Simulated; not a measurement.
# ZrSc2N3: one candidate structure, part 3 of 3

Where does ZrSc2N3 go from the start given, ScCo3B2 type (P6/mmm, No. 191)?

DFT PBE, scalar-relativistic, plane waves, PAW. Earlier steps stand in the parts before.

## (5) Second relaxation, mesh chosen anew

Contents of input.yaml:

```yaml
crystal:
  lattice:
    - [5.6409828345, 0.0, 0.0]
    - [-2.8204914172, 4.885234437, 0.0]
    - [0.0, 0.0, 2.8915352933]
  atoms:
    - { symbol: Zr, position: [0.0, 0.0, 0.0] }
    - { symbol: Sc, position: [0.3333333333, 0.6666666667, 0.0] }
    - { symbol: Sc, position: [0.6666666667, 0.3333333333, 0.0] }
    - { symbol: "N", position: [0.5, 0.0, 0.5] }
    - { symbol: "N", position: [0.5, 0.5, 0.5] }
    - { symbol: "N", position: [0.0, 0.5, 0.5] }
basis:
  ecutwfc: 420
kpoints:
  mp_grid: { grid: [12, 12, 14] }
hamiltonian:
  xc: pbe
scf:
  occupations: { method: gaussian, width: 0.1 }
output:
  forces: true
  stress: true
  eigenvalues: true
relax:
  adjacent_minimum: "off"
  f_tol: 0.01
  max_steps: 80
  cell: { stress_tol: 0.05 }
```

Launch:

```console
> dft run input.yaml --threads 1 --pin off --max-ram 2560MiB --backend cpu --events-out ev --progress --plain --runs-dir out
```

Output:

```text
Warning: RAYON_NUM_THREADS=1 ignored (pool sized by the plan → 1); use --threads N
Engine: dft, aarch64-unknown-linux-gnu
Pseudopotentials: kind: paw
Pseudopotential: Zr, paw, valence charge 12, recommended cutoff 420 eV (normal), Zr.paw
Pseudopotential: Sc, paw, valence charge 11, recommended cutoff 420 eV (normal), Sc.paw
Pseudopotential: N, paw, valence charge 5, recommended cutoff 420 eV (normal), N.paw
Functional definition: PBE
  parameter kappa = 0.804
  parameter beta = 0.06672455060314922
  exchange = pbe_x(kappa = kappa, mu = beta*pi^2/3)
  correlation = pbe_c(beta = beta)
Crystal: 6 atoms, lattice volume = 79.684 Å³
Basis set: ecut = 420 eV, 1557 PW (Γ), exchange–correlation on 80×80×40 points (8 copies of the dense FFT grid, shifted against one another)
Bands: 31, of which v1, the nominal top of the filled ones, is band 25 counted from 1 (24 counted from 0)
Symmetry: 24 space group operations
Space group: P6/mmm (ITA 191), of the structure as read, at distance tolerance 4.3e-5 Å
k-points: 152 of 2016
Non-local potential: Zr, projectors of the file, l = 0: 3, l = 1: 2, l = 2: 2, l = 3: 2
Non-local potential: Sc, projectors of the file, l = 0: 3, l = 1: 2, l = 2: 3, l = 3: 1
Non-local potential: N, projectors of the file, l = 0: 2, l = 1: 2, l = 2: 1
PAW form: soft (Blöchl's): semilocal exchange-correlation on the pseudo side does not see the compensation charge
PAW one-centre angular grid: Zr, 590 points (default); XC on 64 Gauss nodes
PAW one-centre angular grid: Sc, 590 points (default); XC on 64 Gauss nodes
PAW one-centre angular grid: N, 110 points (default); XC on 64 Gauss nodes
Initial density: superposition of atomic densities (neutral atoms: chi_scale 0, normalization atom), corrected by the library's trained network
Initial wavefunctions: pseudopotential atomic-orbital guess
Functional: x = pbe(κ = 0.804, μ = 0.2195149727645171), c = pbe(β = 0.06672455060314922)
SCF iter   1: F=—  HF=-9610.671141 eV  |F-HF|=—  |Δ(HF+E_count)|=         —  Δρ=1.20e-2  dr2=2.00e-1  ethr=1.77e-3  ⟨swp⟩=4.4  Hψ=19002  notcnv=0
preconditioner: auto → Kerker (q_TF=auto, 2.516 Å⁻¹)  [metal: Δε(μ)=0.010 eV  Ē_g=6.632 eV  σ=0.100 eV  W_gap=0.06  n_scr=14 (ndim 8)  ℏωp=20.8 eV  f_vac=0.000  D(μ)=2.73/eV (n_scr^D=14)]
SCF iter   2: F=—  HF=-9610.657024 eV  |F-HF|=—  |Δ(HF+E_count)|=   1.41e-2  Δρ=5.93e-3  dr2=5.82e-2  ethr=4.07e-4  ⟨swp⟩=1.0  Hψ=5928  notcnv=0  defer=2
SCF iter   3: F=—  HF=-9610.651251 eV  |F-HF|=—  |Δ(HF+E_count)|=   5.77e-3  Δρ=1.06e-3  dr2=1.32e-3  ethr=1.19e-4  ⟨swp⟩=1.0  Hψ=4516  notcnv=0  defer=2
SCF iter   4: F=—  HF=-9610.651197 eV  |F-HF|=—  |Δ(HF+E_count)|=   5.34e-5  Δρ=2.97e-4  dr2=4.38e-5  ethr=2.69e-6  ⟨swp⟩=1.6  Hψ=4741  notcnv=0  defer=2
SCF iter   5: F=—  HF=-9610.651146 eV  |F-HF|=—  |Δ(HF+E_count)|=   5.15e-5  Δρ=5.92e-5  dr2=3.02e-6  ethr=8.93e-8  ⟨swp⟩=2.5  Hψ=7558  notcnv=0  defer=2
SCF iter   6: F=—  HF=-9610.651147 eV  |F-HF|=—  |Δ(HF+E_count)|=   6.73e-7  Δρ=1.30e-5  dr2=3.43e-7  ethr=6.15e-9  ⟨swp⟩=2.0  Hψ=7660  notcnv=0  defer=2
SCF iter   7: F=-9610.651147 eV  HF=-9610.651147 eV  |F-HF|=4.91e-9  |Δ(HF+E_count)|=   2.87e-8  Δρ=2.64e-6  dr2=8.61e-9  ethr=2.04e-10  ⟨swp⟩=8.0  Hψ=15813  notcnv=0
SCF 1 converged in 7 iterations: F = -9610.651147 eV  dr2 = 8.61e-9
relax step   1: F+E_penalty+E_count = -9610.65114660 eV  Δ(F+E_penalty+E_count) = +0.000e0 eV  max|allowed force component| = 2.082e-17 eV/Å  Δτ_max = 0.0000 Å  P = +0.429 GPa  Ω = 79.684 Å³  (7 SCF iters, dr2 threshold 1.00e-7 eV, accepted)
Crystal: 6 atoms, lattice volume = 79.743 Å³
Basis set: ecut = 420 eV, 1581 PW (Γ), exchange–correlation on 80×80×40 points (8 copies of the dense FFT grid, shifted against one another)
Initial density: handed on by an earlier stage of this run
Initial wavefunctions: those handed on with the density
iter 1 solved again at ethr=2.77e-6 eV; its pass at ethr=3.10e-3 eV (dr2=1.36e-3 eV) is discarded
SCF iter   1: F=—  HF=-9610.650975 eV  |F-HF|=—  |Δ(HF+E_count)|=         —  Δρ=1.25e-3  dr2=1.44e-3  ethr=2.77e-6  ⟨swp⟩=2.0  Hψ=24070  notcnv=0
preconditioner: auto → Kerker (q_TF=auto, 2.516 Å⁻¹)  [metal: Δε(μ)=0.005 eV  Ē_g=6.694 eV  σ=0.100 eV  W_gap=0.03  n_scr=14 (ndim 8)  ℏωp=20.8 eV  f_vac=0.000  D(μ)=2.83/eV (n_scr^D=26)]
SCF iter   2: F=—  HF=-9610.650757 eV  |F-HF|=—  |Δ(HF+E_count)|=   2.18e-4  Δρ=6.22e-4  dr2=3.81e-4  ethr=2.77e-6  ⟨swp⟩=1.0  Hψ=4713  notcnv=0
SCF iter   3: F=—  HF=-9610.650593 eV  |F-HF|=—  |Δ(HF+E_count)|=   1.63e-4  Δρ=1.46e-4  dr2=2.45e-5  ethr=7.77e-7  ⟨swp⟩=1.5  Hψ=4853  notcnv=0
SCF iter   4: F=—  HF=-9610.650587 eV  |F-HF|=—  |Δ(HF+E_count)|=   5.91e-6  Δρ=3.95e-5  dr2=1.24e-6  ethr=5.00e-8  ⟨swp⟩=2.1  Hψ=5972  notcnv=0
iter 5 did not close the SCF: its close was put off for the readings that it lacked (scf_convergence_deferred on its scf_iter line)
SCF iter   5: F=-9610.650588 eV  HF=-9610.650588 eV  |F-HF|=1.60e-9  |Δ(HF+E_count)|=   1.20e-7  Δρ=1.05e-5  dr2=7.36e-8  ethr=2.53e-9  ⟨swp⟩=2.6  Hψ=8339  notcnv=0
SCF iter   6: F=-9610.650588 eV  HF=-9610.650588 eV  |F-HF|=5.28e-11  |Δ(HF+E_count)|=   2.08e-8  Δρ=1.92e-6  dr2=3.02e-9  ethr=1.50e-10  ⟨swp⟩=1.6  Hψ=14273  notcnv=0
SCF 2 converged in 6 iterations: F = -9610.650588 eV  dr2 = 3.02e-9
relax step   2: F+E_penalty+E_count = -9610.65058763 eV  Δ(F+E_penalty+E_count) = +5.590e-4 eV  max|allowed force component| = 1.118e-17 eV/Å  Δτ_max = 0.0000 Å  P = -0.035 GPa  Ω = 79.743 Å³  energy of the carried Pulay correction = -1.543e-4 eV  (6 SCF iters, dr2 threshold 6.00e-7 eV, rejected (line search))
Crystal: 6 atoms, lattice volume = 79.813 Å³
iter 1 solved again at ethr=6.26e-7 eV; its pass at ethr=3.10e-3 eV (dr2=3.07e-4 eV) is discarded
SCF iter   1: F=—  HF=-9610.651695 eV  |F-HF|=—  |Δ(HF+E_count)|=         —  Δρ=6.10e-4  dr2=3.37e-4  ethr=6.26e-7  ⟨swp⟩=2.0  Hψ=23912  notcnv=0
preconditioner: auto → Kerker (q_TF=auto, 2.515 Å⁻¹)  [metal: Δε(μ)=0.008 eV  Ē_g=6.699 eV  σ=0.100 eV  W_gap=0.04  n_scr=14 (ndim 8)  ℏωp=20.8 eV  f_vac=0.000  D(μ)=2.49/eV (n_scr^D=14)]
SCF iter   2: F=—  HF=-9610.651636 eV  |F-HF|=—  |Δ(HF+E_count)|=   5.92e-5  Δρ=3.33e-4  dr2=1.11e-4  ethr=6.26e-7  ⟨swp⟩=1.0  Hψ=4714  notcnv=0
SCF iter   3: F=—  HF=-9610.651603 eV  |F-HF|=—  |Δ(HF+E_count)|=   3.28e-5  Δρ=7.26e-5  dr2=6.30e-6  ethr=2.27e-7  ⟨swp⟩=1.8  Hψ=5085  notcnv=0
SCF iter   4: F=—  HF=-9610.651536 eV  |F-HF|=—  |Δ(HF+E_count)|=   6.70e-5  Δρ=2.52e-5  dr2=4.91e-7  ethr=1.29e-8  ⟨swp⟩=2.0  Hψ=5961  notcnv=0
SCF iter   5: F=—  HF=-9610.651536 eV  |F-HF|=—  |Δ(HF+E_count)|=   1.80e-7  Δρ=5.32e-6  dr2=1.58e-8  ethr=1.00e-9  ⟨swp⟩=2.6  Hψ=8012  notcnv=0
SCF iter   6: F=—  HF=-9610.651536 eV  |F-HF|=—  |Δ(HF+E_count)|=   5.89e-9  Δρ=1.21e-6  dr2=1.08e-9  ethr=3.23e-11  ⟨swp⟩=2.8  Hψ=8542  notcnv=0
SCF iter   7: F=-9610.651536 eV  HF=-9610.651536 eV  |F-HF|=3.64e-12  |Δ(HF+E_count)|=  3.53e-10  Δρ=2.53e-7  dr2=5.07e-11  ethr=1.00e-12  ⟨swp⟩=3.0  Hψ=18981  notcnv=0
the search or the solves at the SCF's close seem to have found levels that the self-consistency loop had missed (the run counts 1). By its estimate they hold under 1e-12 electrons; where the run keeps them, the occupations were computed again with them
SCF 3 converged in 7 iterations: F = -9610.651536 eV  dr2 = 5.07e-11
relax step   3: F+E_penalty+E_count = -9610.65153556 eV  Δ(F+E_penalty+E_count) = -3.890e-4 eV  max|allowed force component| = 1.850e-17 eV/Å  Δτ_max = 0.0000 Å  P = +0.043 GPa  Ω = 79.813 Å³  energy of the carried Pulay correction = -2.931e-4 eV  (7 SCF iters, accepted)
Initial wavefunctions: pseudopotential atomic-orbital guess (no wavefunctions were taken with the density)
iter 1 solved again at ethr=2.53e-8 eV; its pass at ethr=3.10e-3 eV (dr2=1.24e-5 eV) is discarded
SCF iter   1: F=—  HF=-9610.651902 eV  |F-HF|=—  |Δ(HF+E_count)|=         —  Δρ=1.72e-5  dr2=2.03e-8  ethr=2.53e-8  ⟨swp⟩=3.1  Hψ=32043  notcnv=0
preconditioner: auto → Kerker (q_TF=auto, 2.515 Å⁻¹)  [metal: Δε(μ)=0.005 eV  Ē_g=6.698 eV  σ=0.100 eV  W_gap=0.03  n_scr=14 (ndim 8)  ℏωp=20.8 eV  f_vac=0.000  D(μ)=2.56/eV (n_scr^D=14)]
SCF iter   2: F=—  HF=-9610.651835 eV  |F-HF|=—  |Δ(HF+E_count)|=   6.64e-5  Δρ=8.67e-6  dr2=4.08e-9  ethr=4.14e-11  ⟨swp⟩=2.1  Hψ=8324  notcnv=0
SCF iter   3: F=—  HF=-9610.651835 eV  |F-HF|=—  |Δ(HF+E_count)|=   1.43e-7  Δρ=1.24e-6  dr2=1.76e-10  ethr=8.32e-12  ⟨swp⟩=2.0  Hψ=6573  notcnv=0
iter 4 did not close the SCF: its close was put off for the readings that it lacked (scf_convergence_deferred on its scf_iter line)
SCF iter   4: F=-9610.651835 eV  HF=-9610.651835 eV  |F-HF|=1.82e-12  |Δ(HF+E_count)|=   2.03e-9  Δρ=1.19e-7  dr2=9.98e-12  ethr=1.00e-12  ⟨swp⟩=2.0  Hψ=5353  notcnv=0
iter 5 did not close the SCF: its close was put off for the readings that it lacked (scf_convergence_deferred on its scf_iter line)
SCF iter   5: F=-9610.651835 eV  HF=-9610.651835 eV  |F-HF|=0.00e0  |Δ(HF+E_count)|=  7.28e-12  Δρ=2.68e-8  dr2=9.27e-13  ethr=1.00e-12  ⟨swp⟩=1.0  Hψ=4712  notcnv=0
iter 6 did not close the SCF: its close was put off for the readings that it lacked (scf_convergence_deferred on its scf_iter line)
SCF iter   6: F=-9610.651835 eV  HF=-9610.651835 eV  |F-HF|=3.64e-12  |Δ(HF+E_count)|=  3.64e-12  Δρ=5.28e-9  dr2=2.65e-14  ethr=1.00e-12  ⟨swp⟩=1.0  Hψ=4712  notcnv=0
iter 7 did not close the SCF: its close was put off for the readings that it lacked (scf_convergence_deferred on its scf_iter line)
SCF iter   7: F=-9610.651835 eV  HF=-9610.651835 eV  |F-HF|=0.00e0  |Δ(HF+E_count)|=  3.64e-12  Δρ=1.11e-9  dr2=5.58e-16  ethr=1.00e-12  ⟨swp⟩=1.0  Hψ=4712  notcnv=0
SCF iter   8: F=-9610.651835 eV  HF=-9610.651835 eV  |F-HF|=3.64e-12  |Δ(HF+E_count)|=    0.00e0  Δρ=2.10e-10  dr2=2.71e-17  ethr=1.00e-12  ⟨swp⟩=1.4  Hψ=10184  notcnv=0
SCF 4 converged in 8 iterations: F = -9610.651835 eV  dr2 = 2.71e-17
relax step   4: F+E_penalty+E_count = -9610.65183547 eV  Δ(F+E_penalty+E_count) = -2.999e-4 eV  max|allowed force component| = 2.313e-17 eV/Å  Δτ_max = 0.0000 Å  P = +0.048 GPa  Ω = 79.813 Å³  stress off target by 5.05e-2 GPa  SCF on the basis re-selected at this cell (its energy is not comparable with the rows above)  (8 SCF iters)
basis re-selected at this cell: Δ(F+E_penalty+E_count) = -2.999e-4 eV, ΔP = +0.005 GPa vs the last step (what re-selecting the basis moved, of the pressure what is left beyond the Pulay correction that the steps carried, after the strain that the cell walked since its last selection, with what the two solves' SCF thresholds leave and, on support functions, any second-order correction that the steps lacked; it is no measure of the basis error at this ecutwfc). This SCF's stress stands 5.05e-2 GPa from its target on what of the cell is left free (relax.cell.stress_tol is 5.00e-2 GPa) and its largest allowed force component is 2.31e-17 eV/Å (relax.f_tol is 1.00e-2 eV/Å): not within both, so this SCF does not close the relaxation
Crystal: 6 atoms, lattice volume = 79.841 Å³
iter 1 solved again at ethr=2.18e-8 eV; its pass at ethr=3.10e-3 eV (dr2=1.07e-5 eV) is discarded
SCF iter   1: F=—  HF=-9610.651846 eV  |F-HF|=—  |Δ(HF+E_count)|=         —  Δρ=7.13e-5  dr2=1.06e-5  ethr=2.18e-8  ⟨swp⟩=1.0  Hψ=19774  notcnv=0
preconditioner: auto → Kerker (q_TF=auto, 2.515 Å⁻¹)  [metal: Δε(μ)=0.006 eV  Ē_g=6.696 eV  σ=0.100 eV  W_gap=0.03  n_scr=14 (ndim 8)  ℏωp=20.8 eV  f_vac=0.000  D(μ)=2.56/eV (n_scr^D=14)]
SCF iter   2: F=—  HF=-9610.651781 eV  |F-HF|=—  |Δ(HF+E_count)|=   6.49e-5  Δρ=3.53e-5  dr2=3.13e-6  ethr=2.15e-8  ⟨swp⟩=1.0  Hψ=4712  notcnv=0
SCF iter   3: F=—  HF=-9610.651779 eV  |F-HF|=—  |Δ(HF+E_count)|=   1.78e-6  Δρ=5.21e-6  dr2=4.71e-8  ethr=6.39e-9  ⟨swp⟩=1.0  Hψ=4716  notcnv=0
iter 4 did not close the SCF: its close was put off for the readings that it lacked (scf_convergence_deferred on its scf_iter line)
SCF iter   4: F=-9610.651779 eV  HF=-9610.651779 eV  |F-HF|=7.40e-10  |Δ(HF+E_count)|=   6.49e-9  Δρ=1.27e-6  dr2=1.77e-9  ethr=9.62e-11  ⟨swp⟩=1.5  Hψ=4938  notcnv=0
iter 5 did not close the SCF: its close was put off for the readings that it lacked (scf_convergence_deferred on its scf_iter line)
SCF iter   5: F=-9610.651779 eV  HF=-9610.651779 eV  |F-HF|=1.09e-11  |Δ(HF+E_count)|=  1.42e-10  Δρ=4.48e-7  dr2=1.20e-10  ethr=3.61e-12  ⟨swp⟩=2.0  Hψ=6370  notcnv=0
SCF iter   6: F=-9610.651779 eV  HF=-9610.651779 eV  |F-HF|=0.00e0  |Δ(HF+E_count)|=  1.46e-11  Δρ=1.04e-7  dr2=9.08e-12  ethr=1.00e-12  ⟨swp⟩=1.4  Hψ=10250  notcnv=0
SCF 5 converged in 6 iterations: F = -9610.651779 eV  dr2 = 9.08e-12
relax step   5: F+E_penalty+E_count = -9610.65177905 eV  Δ(F+E_penalty+E_count) = +5.642e-5 eV  max|allowed force component| = 1.850e-17 eV/Å  Δτ_max = 0.0000 Å  P = -0.000 GPa  Ω = 79.841 Å³  energy of the carried Pulay correction = -6.069e-5 eV  (6 SCF iters, dr2 threshold 6.38e-9 eV, accepted)
iter 1 solved again at ethr=2.57e-8 eV; its pass at ethr=3.10e-3 eV (dr2=1.26e-5 eV) is discarded
SCF iter   1: F=—  HF=-9610.651910 eV  |F-HF|=—  |Δ(HF+E_count)|=         —  Δρ=2.33e-6  dr2=8.52e-10  ethr=2.57e-8  ⟨swp⟩=3.1  Hψ=32067  notcnv=0
eigensolver tolerance schedule: the retry pair's looser diagonalisation over-reported the residual by 14779.83 of it (diagonalisation noise at 0.14 of the residual, at the tolerance the schedule requests for it); recorded, not acted on — ethr = c·dr2/N_el stays at c = 1.0e-1
preconditioner: auto → Kerker (q_TF=auto, 2.515 Å⁻¹)  [metal: Δε(μ)=0.005 eV  Ē_g=6.697 eV  σ=0.100 eV  W_gap=0.03  n_scr=14 (ndim 8)  ℏωp=20.8 eV  f_vac=0.000  D(μ)=2.56/eV (n_scr^D=14)]
SCF iter   2: F=—  HF=-9610.651843 eV  |F-HF|=—  |Δ(HF+E_count)|=   6.65e-5  Δρ=1.07e-6  dr2=2.22e-10  ethr=1.74e-12  ⟨swp⟩=3.0  Hψ=9630  notcnv=0
iter 3 did not close the SCF: its close was put off for the readings that it lacked (scf_convergence_deferred on its scf_iter line)
SCF iter   3: F=-9610.651843 eV  HF=-9610.651843 eV  |F-HF|=1.07e-10  |Δ(HF+E_count)|=  3.73e-10  Δρ=5.37e-7  dr2=5.62e-11  ethr=1.00e-12  ⟨swp⟩=1.0  Hψ=4712  notcnv=0
iter 4 did not close the SCF: its close was put off for the readings that it lacked (scf_convergence_deferred on its scf_iter line)
SCF iter   4: F=-9610.651843 eV  HF=-9610.651843 eV  |F-HF|=1.82e-12  |Δ(HF+E_count)|=  1.29e-10  Δρ=6.53e-8  dr2=1.92e-12  ethr=1.00e-12  ⟨swp⟩=1.0  Hψ=4712  notcnv=0
iter 5 did not close the SCF: its close was put off for the readings that it lacked (scf_convergence_deferred on its scf_iter line)
SCF iter   5: F=-9610.651843 eV  HF=-9610.651843 eV  |F-HF|=0.00e0  |Δ(HF+E_count)|=  3.64e-12  Δρ=2.48e-8  dr2=3.20e-13  ethr=1.00e-12  ⟨swp⟩=1.0  Hψ=4712  notcnv=0
iter 6 did not close the SCF: its close was put off for the readings that it lacked (scf_convergence_deferred on its scf_iter line)
SCF iter   6: F=-9610.651843 eV  HF=-9610.651843 eV  |F-HF|=1.82e-12  |Δ(HF+E_count)|=    0.00e0  Δρ=9.42e-9  dr2=4.50e-14  ethr=1.00e-12  ⟨swp⟩=1.0  Hψ=4712  notcnv=0
SCF iter   7: F=-9610.651843 eV  HF=-9610.651843 eV  |F-HF|=0.00e0  |Δ(HF+E_count)|=    0.00e0  Δρ=2.22e-9  dr2=1.52e-15  ethr=1.00e-12  ⟨swp⟩=1.3  Hψ=10216  notcnv=0
SCF 6 converged in 7 iterations: F = -9610.651843 eV  dr2 = 1.52e-15
relax step   6: F+E_penalty+E_count = -9610.65184307 eV  Δ(F+E_penalty+E_count) = -6.402e-5 eV  max|allowed force component| = 2.776e-17 eV/Å  Δτ_max = 0.0000 Å  P = +0.000 GPa  Ω = 79.841 Å³  stress off target by 4.66e-4 GPa  SCF on the basis re-selected at this cell (its energy is not comparable with the rows above)  (7 SCF iters)
basis re-selected at this cell: Δ(F+E_penalty+E_count) = -6.402e-5 eV, ΔP = +0.001 GPa vs the last step (what re-selecting the basis moved, of the pressure what is left beyond the Pulay correction that the steps carried, after the strain that the cell walked since its last selection, with what the two solves' SCF thresholds leave and, on support functions, any second-order correction that the steps lacked; it is no measure of the basis error at this ecutwfc). This SCF's stress stands 4.66e-4 GPa from its target on what of the cell is left free (relax.cell.stress_tol is 5.00e-2 GPa) and its largest allowed force component is 2.78e-17 eV/Å (relax.f_tol is 1.00e-2 eV/Å): within both
SCF converged after 7 iterations
Free energy (F): -9610.651843 eV
Harris-Foulkes:  -9610.651843 eV  (|F-HF|=0.00e0)
Internal energy: -9610.639054 eV  (E = F + TS)
E sigma→0 (E₀):  -9610.645449 eV
Entropy (-TS):   -0.012789 eV (-2.131 meV/atom)
Fermi energy:    11.892048 eV
--- Per-component energies (eV) ---
  E_band       = -308.075526
  E_kinetic    = 1246.131388
  E_local      = -2622.934965  (includes V_loc(G=0)·N_el)
  E_nonlocal   = 380.237486
  E_hartree    = 867.970948
  E_xc         = -552.536246
  E_vxc        = -681.052299  (∫ρ·V_xc dr)
  E_paw        = -5244.380244  (= ΣΔE_a)
  E_vpaw       = -366.399335  (= ΣTr[D̂ρ^β])
  E_aug_tail   = 0.000302  (compensation charges beyond the density's cutoff)
  E_ewald      = -3685.127724
  E_smearing   = -0.012789  (= −TS)
  E_closure    = -0.000000  (closes the sum)
  Σ components = -9610.651843   (vs F -9610.651843, Δ=0.00e0)
--- Forces (eV/Å), atoms counted from 1 ---
  atom   1  Zr     0.00000000     0.00000000     0.00000000
  atom   2  Sc    -0.00000000    -0.00000000     0.00000000
  atom   3  Sc     0.00000000     0.00000000     0.00000000
  atom   4  N      0.00000000     0.00000000     0.00000000
  atom   5  N     -0.00000000     0.00000000     0.00000000
  atom   6  N      0.00000000    -0.00000000     0.00000000
  max |Σ_I F_I| component: 2.31e-18 eV/Å
--- Stress (GPa, compression-positive) ---
        0.000466       0.000000       0.000000
        0.000000       0.000466       0.000000
        0.000000       0.000000       0.000284
  P = ⅓ Tr σ = 0.0004 GPa (0.004 kbar)
--- Band table (eV; the first three rows and the last of 152) ---
  k-point 0: bands = ["-38.2438", "-35.5742", "-35.5315", "-16.3607", "-16.3607", "-15.3690", "-14.5467", "-14.5467", "-14.2590", "-14.2590", "-13.8478", "-13.7830", "-2.0736", "-0.2628", "-0.2628", "7.3206", "8.1233", "8.1233", "9.6488", "10.6696", "10.6696", "11.3814", "11.7533", "11.8486", "11.8486", "12.0081", "12.0432", "12.0432", "14.8380", "14.8380", "15.1779"]
  k-point 1: bands = ["-38.2372", "-35.5697", "-35.5271", "-16.3542", "-16.3542", "-15.4287", "-14.5381", "-14.5381", "-14.2536", "-14.2536", "-13.8926", "-13.8213", "-1.9966", "-0.2698", "-0.2698", "7.4330", "8.1228", "8.1228", "9.8837", "10.5319", "10.5319", "10.9235", "11.7327", "11.7327", "11.7837", "12.0941", "12.0941", "12.3792", "14.6845", "14.6845", "15.2884"]
  k-point 2: bands = ["-38.2187", "-35.5569", "-35.5149", "-16.3358", "-16.3358", "-15.5934", "-14.5136", "-14.5136", "-14.2383", "-14.2383", "-14.0161", "-13.9275", "-1.7776", "-0.2903", "-0.2903", "7.7520", "8.1090", "8.1090", "10.1610", "10.1904", "10.1904", "10.5674", "11.4697", "11.4697", "11.8702", "12.2275", "12.2275", "12.9110", "14.2594", "14.2594", "15.6213"]
  k-point 151: bands = ["-38.1085", "-35.4625", "-35.4625", "-16.4883", "-16.2256", "-16.2256", "-14.6054", "-14.6054", "-14.3863", "-14.2543", "-14.2543", "-14.1382", "-0.4727", "-0.4079", "-0.4079", "8.1368", "8.1368", "8.9408", "9.2150", "9.2150", "9.4974", "9.6841", "10.3935", "10.3935", "11.9805", "12.6623", "12.6623", "12.6894", "12.6894", "16.0177", "16.0177"]
--- Relaxed structure (4 steps of the walk, 3 accepted, 2 SCFs on fresh bases) ---
  F+E_penalty+E_count = -9610.65184307 eV   max|allowed force component| = 2.776e-17 eV/Å   (the final SCF, on the basis selected at the relaxed cell)
  cell:  # Å, volume = 79.8406 Å³
    - [5.6396227066793045, -2.886063464601245e-11, 0.0]
    - [-2.819811353314659, 4.884056531758264, 0.0]
    - [0.0, 0.0, 2.8986311178937574]
  atoms:
    - { symbol: Zr, position: [-9.75890885602552e-36, -4.106613615578841e-36, 0.0] }
    - { symbol: Sc, position: [0.33333333333333337, 0.6666666666666667, 0.0] }
    - { symbol: Sc, position: [0.6666666666666669, 0.3333333333333333, 0.0] }
    - { symbol: N, position: [0.5000000000000001, 4.0389678347315804e-28, 0.5] }
    - { symbol: N, position: [0.5000000000000001, 0.49999999999999994, 0.5] }
    - { symbol: N, position: [-2.7755575615628914e-17, 0.5, 0.5] }
```

It took 2 min on 1 thread of Arm Neoverse V2, shared host; peak memory 0.58 GiB.

The steps of the relaxation:

```csv
step,E - E(step 1) (eV/cell),largest force component (eV/Å),pressure (GPa),volume (Å³)
1,0.0000,0.0000,0.43,79.68
2,0.0006,0.0000,-0.04,79.74
3,-0.0004,0.0000,0.04,79.81
4,-0.0007,0.0000,0.05,79.81
5,-0.0006,0.0000,0.00,79.84
6,-0.0007,0.0000,0.00,79.84
```

Step 1 is the start. Steps 4, 6 each repeat the geometry before them on a plane-wave basis chosen anew, so the energy can jump there without any move. Step 2 was tried and not accepted.

|  | before | after | change |
| --- | --- | --- | --- |
| a (Å) | 5.641 | 5.640 | 0.0 % |
| b (Å) | 5.641 | 5.640 | 0.0 % |
| c (Å) | 2.892 | 2.899 | +0.2 % |
| volume (Å³/atom) | 13.28 | 13.31 | +0.2 % |
| shortest distance (Å) | 2.178 | 2.180 | +0.1 % |
| space group (0.01 Å) | P6/mmm | P6/mmm | same |

The run keeps the 24 symmetry operations of the start, so it could not have lowered the symmetry.

## (6) Results

This closing draws on all 3 parts. Changes of volume or cell count from the first structure of part 1.

Formation energies count from the elements, computed with the same settings in runs not shown here.

```
                          quantity                                                                       value
                              cell  a = 5.640 Å, b = 5.640 Å, c = 2.899 Å, α = 90.00°, β = 90.00°, γ = 120.00°
                       space group                                                            P6/mmm (No. 191)
                            volume                                                               13.31 Å³/atom
                   gap on the mesh                                                                none (metal)
formation energy from the elements                                                              -0.525 eV/atom
```

The space group stayed P6/mmm, and from the first guess the volume went from 12.45 to 13.31 Å³/atom. With -0.53 eV/atom it lies under the elements, which doesn't yet make it stable against other compounds of them. Spin polarisation is off in the runs that give these values; a magnetic solution could lie lower.
